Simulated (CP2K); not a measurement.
# GFN0-xTB run of AlSiNH5F (SMILES [NH2][Al]([F])[SiH3])

Aim: the energy change on altering one bond length of AlSiNH5F at GFN0-xTB, from 2 runs. 

The results are computed with CP2K 2026.2.

### Step 1. The structure to begin with

AlSiNH5F: 9 atoms, total charge 0, spin state singlet. SMILES: `[NH2][Al]([F])[SiH3]`. The shape comes from GFN2-xTB, which is rough for such elements, and wasn't checked as a minimum.

Bond lengths: N1–Al2 1.785 Å, Al2–F3 1.667 Å, Al2–Si4 2.408 Å, N1–H5 1.012 Å, N1–H6 1.014 Å, Si4–H7 1.476 Å, Si4–H8 1.477 Å, Si4–H9 1.476 Å. Some angles: N1–Al2–F3 118.4°, N1–Al2–Si4 122.6°, F3–Al2–Si4 119.0°, Al2–N1–H5 127.2°, Al2–N1–H6 126.2°, Al2–Si4–H7 113.1°, Al2–Si4–H8 115.0°, Al2–Si4–H9 113.3°, H5–N1–H6 106.6°, H7–Si4–H8 105.0°.

### Step 2. Energy and forces at GFN0-xTB

Contents of molecule.xyz:

```xyz
9

N      0.491670     1.735820    -0.942150
Al     0.871590     0.170590    -0.171760
F      2.465350    -0.311140    -0.098110
Si    -0.825790    -1.272040     0.743220
H      0.419150     2.638760    -0.489860
H      0.346690     1.896320    -1.932510
H     -1.821050    -1.702050    -0.258800
H     -0.322390    -2.524000     1.342970
H     -1.625210    -0.632260     1.807010
```

Contents of mol.inp:

```
&FORCE_EVAL
    METHOD QS
    &DFT
        CHARGE 0
        MULTIPLICITY 1
        # Quickstep
        &QS
            METHOD XTB
            EPS_DEFAULT 1.0E-10
            &XTB
                GFN_TYPE 0
                CHECK_ATOMIC_CHARGES F
            &END XTB
        &END QS
        &POISSON
            PERIODIC NONE
            POISSON_SOLVER ANALYTIC
        &END POISSON
        # SCF settings
        &SCF
            SCF_GUESS ATOMIC
            EPS_SCF 1.0E-07
            MAX_SCF 150
            ADDED_MOS 8
            &DIAGONALIZATION
                ALGORITHM STANDARD
            &END DIAGONALIZATION
            &MIXING
                METHOD DIRECT_P_MIXING
                ALPHA 0.4
            &END MIXING
            &SMEAR ON
                METHOD FERMI_DIRAC
                ELECTRONIC_TEMPERATURE [K] 300
            &END SMEAR
        &END SCF
        &PRINT
            &MOMENTS
                PERIODIC F
                REFERENCE COM
                MAX_MOMENT 1
            &END MOMENTS
            &MO ON
                ENERGIES T
                OCCUPATION_NUMBERS T
                NDIGITS 6
                &EACH
                    QS_SCF 0
                &END EACH
                ADD_LAST NUMERIC
            &END MO
            &HIRSHFELD OFF
            &END HIRSHFELD
        &END PRINT
    &END DFT
    # atoms, cell and kinds
    &SUBSYS
        # vacuum box
        &CELL
            ABC [angstrom] 20.3 21.2 19.7
            PERIODIC NONE
        &END CELL
        &TOPOLOGY
            COORD_FILE_NAME molecule.xyz
            COORD_FILE_FORMAT XYZ
            &CENTER_COORDINATES
            &END CENTER_COORDINATES
        &END TOPOLOGY
    &END SUBSYS
    &PRINT
        &FORCES ON
        &END FORCES
    &END PRINT
&END FORCE_EVAL
&GLOBAL
    PROJECT mol
    RUN_TYPE ENERGY_FORCE
    PRINT_LEVEL MEDIUM
&END GLOBAL
```

Started as:

```
$ OMP_NUM_THREADS=1 cp2k.psmp -i mol.inp -o mol.out
```

What it wrote:

```text
CP2K| version string:                                       CP2K version 2026.2
[...]
 GLOBAL| Method name                                                        CP2K
[...]
 GLOBAL| Run type                                                   ENERGY_FORCE
[...]
                             - Atoms:                                          9
[...]
                             - Spherical basis functions:                     36
[...]
 Number of electrons:                                                         24
[...]
  Fermi energy:                                                -0.29907281635092
[...]
 TB_DIPOLE| Moment [Debye]         -1.44611441      -0.41296768       0.39037099
 TB_DIPOLE| Derivative [a.u.]       0.00000000       0.00000000       0.00000000
[...]
 ENERGY| Total FORCE_EVAL ( QS ) energy [hartree]            -12.749823216666551
 FORCES| Atomic forces [hartree/bohr]
 FORCES|   Atom     x               y               z               |f|
 FORCES|      1  1.07394489E-03  9.83050139E-03 -5.86082690E-03   1.14952776E-02
 FORCES|      2 -2.09249049E-02 -1.20855147E-02  8.54906829E-03   2.56319698E-02
 FORCES|      3  1.53510213E-02 -1.44789944E-03 -1.00502107E-03   1.54518716E-02
 FORCES|      4  9.20093258E-03  6.87882470E-03 -4.37375986E-03   1.22924841E-02
 FORCES|      5  8.19191077E-05  6.86558730E-05 -8.43218609E-04   8.49965876E-04
 FORCES|      6  4.01317757E-04  6.14763911E-04  1.08803030E-03   1.31255497E-03
 FORCES|      7 -7.68798599E-04 -1.31833149E-03  3.42243364E-03   3.74727917E-03
 FORCES|      8 -3.28760885E-03  9.89415831E-04 -1.82574050E-04   3.43811706E-03
 FORCES|      9 -1.12782332E-03 -3.53041605E-03 -7.94131750E-04   3.79031241E-03
 FORCES| Sum     9.15066634E-17  1.25767452E-16 -2.22586706E-16
 FORCES| Total atomic force                                       2.71543299E-16
[...]
```

Wall time 0.44 s (1 thread of Arm Neoverse N1, shared host); peak memory 0.14 GiB.

### Step 3. The distorted shape

Contents of molecule.xyz:

```xyz
9

N      0.535184     1.194035    -1.213535
Al     0.915104    -0.371195    -0.443145
F      2.508864    -0.852925    -0.369495
Si    -0.782276    -1.813825     0.471835
H      0.419150     2.638760    -0.489860
H      0.390204     1.354535    -2.203895
H     -1.777536    -2.243835    -0.530185
H     -0.278876    -3.065785     1.071585
H     -1.581696    -1.174045     1.535625
```

Contents of gas.inp:

```
&GLOBAL
  PROJECT_NAME gas
  RUN_TYPE ENERGY_FORCE
  PRINT_LEVEL MEDIUM
&END
&FORCE_EVAL
  METHOD Quickstep
  &DFT
    CHARGE 0
    MULTIPLICITY 1
    &QS
      METHOD XTB
      EPS_DEFAULT 1.0E-10
      &XTB
        GFN_TYPE 0
        CHECK_ATOMIC_CHARGES F
      &END
    &END
    &POISSON
      PERIODIC NONE
      POISSON_SOLVER ANALYTIC
    &END
    &SCF
      SCF_GUESS ATOMIC
      EPS_SCF 1.0E-07
      MAX_SCF 150
      ADDED_MOS 8
      &DIAGONALIZATION
        ALGORITHM STANDARD
      &END
      &MIXING
        METHOD DIRECT_P_MIXING
        ALPHA 0.4
      &END
      &SMEAR ON
        METHOD FERMI_DIRAC
        ELECTRONIC_TEMPERATURE [K] 300
      &END
    &END
    &PRINT
      &MOMENTS
        PERIODIC F
        REFERENCE COM
        MAX_MOMENT 1
      &END
      &MO ON
        ENERGIES T
        OCCUPATION_NUMBERS T
        NDIGITS 6
        &EACH
          QS_SCF 0
        &END
        ADD_LAST NUMERIC
      &END
      &HIRSHFELD OFF
      &END
    &END
  &END
  &SUBSYS
    &CELL
      ABC [angstrom] 20.3 21.7 19.7
      PERIODIC NONE
    &END
    &TOPOLOGY
      COORD_FILE_NAME molecule.xyz
      COORD_FILE_FORMAT XYZ
      &CENTER_COORDINATES
      &END
    &END
  &END
  &PRINT
    &FORCES ON
    &END
  &END
&END
```

Started as:

```
$ OMP_NUM_THREADS=1 cp2k.psmp -i gas.inp -o gas.out
```

What it wrote:

```text
CP2K| version string:                                       CP2K version 2026.2
[...]
 GLOBAL| Method name                                                        CP2K
[...]
 GLOBAL| Run type                                                   ENERGY_FORCE
[...]
                             - Atoms:                                          9
[...]
                             - Spherical basis functions:                     36
[...]
 Number of electrons:                                                         24
[...]
  Fermi energy:                                                -0.36236994444503
[...]
 TB_DIPOLE| Moment [Debye]         -1.75668416      -0.31439062       0.58764564
 TB_DIPOLE| Derivative [a.u.]       0.00000000       0.00000000       0.00000000
[...]
 ENERGY| Total FORCE_EVAL ( QS ) energy [hartree]            -12.669555692548158
 FORCES| Atomic forces [hartree/bohr]
 FORCES|   Atom     x               y               z               |f|
 FORCES|      1 -4.29542646E-03  5.97471932E-02  2.36455717E-02   6.43994630E-02
 FORCES|      2 -2.08142640E-02 -3.51476164E-03  8.78544968E-03   2.28641916E-02
 FORCES|      3  1.55038791E-02 -1.78602183E-03 -6.05433228E-04   1.56181526E-02
 FORCES|      4  7.78197064E-03  6.47078075E-03 -4.25901008E-03   1.09804024E-02
 FORCES|      5  5.84593314E-03 -6.85219276E-02 -3.72268576E-02   7.82001817E-02
 FORCES|      6  7.93739188E-05  1.05813864E-02  7.64848488E-03   1.30564681E-02
 FORCES|      7 -6.91716868E-04 -1.19587923E-03  3.07671675E-03   3.37265256E-03
 FORCES|      8 -2.56606129E-03  1.25481229E-03 -3.38481548E-04   2.87642037E-03
 FORCES|      9 -8.43688266E-04 -3.03558232E-03 -7.26440607E-04   3.23330881E-03
 FORCES| Sum    -7.14489232E-17 -4.03323208E-17  1.92987987E-17
 FORCES| Total atomic force                                       8.42857542E-17
[...]
```

Wall time 0.46 s (1 thread of Arm Neoverse N1, shared host); peak memory 0.14 GiB.

### Step 4. What came out

Level: GFN0-xTB.

| quantity | value |
| --- | --- |
| first shape: total energy | -12.74982 Eh |
| first shape: dipole moment (from atomic charges alone) | 1.55 D |
| first shape: HOMO energy | -10.41 eV |
| first shape: LUMO energy | -7.24 eV |
| first shape: HOMO–LUMO gap | 3.17 eV |
| first shape: dispersion energy | -5.37 kJ/mol |
| first shape: largest force on an atom | 1.318 eV/Å |
| distorted shape: total energy | -12.66956 Eh |
| distorted shape: dipole moment (from atomic charges alone) | 1.88 D |
| distorted shape: HOMO energy | -10.43 eV |
| distorted shape: LUMO energy | -9.29 eV |
| distorted shape: HOMO–LUMO gap | 1.13 eV |
| distorted shape: dispersion energy | -5.56 kJ/mol |
| distorted shape: largest force on an atom | 4.021 eV/Å |
| energy change with the N1–H5 bond stretched from 1.012 to 1.620 Å | 2.184 eV |

**Reading.** With the N1–H5 bond stretched from 1.012 to 1.620 Å the energy rises by 2.18 eV (211 kJ/mol). The first shape isn't relaxed at this level, so the change isn't measured from a minimum. The largest force (first shape) is 1.32 eV/Å: the shape isn't a stationary point for this species at this level. The dipole (first shape) comes from point charges on the atoms alone, without atomic dipoles, so it is partial. The dipole (distorted shape) comes from point charges on the atoms alone, without atomic dipoles, so it is partial.
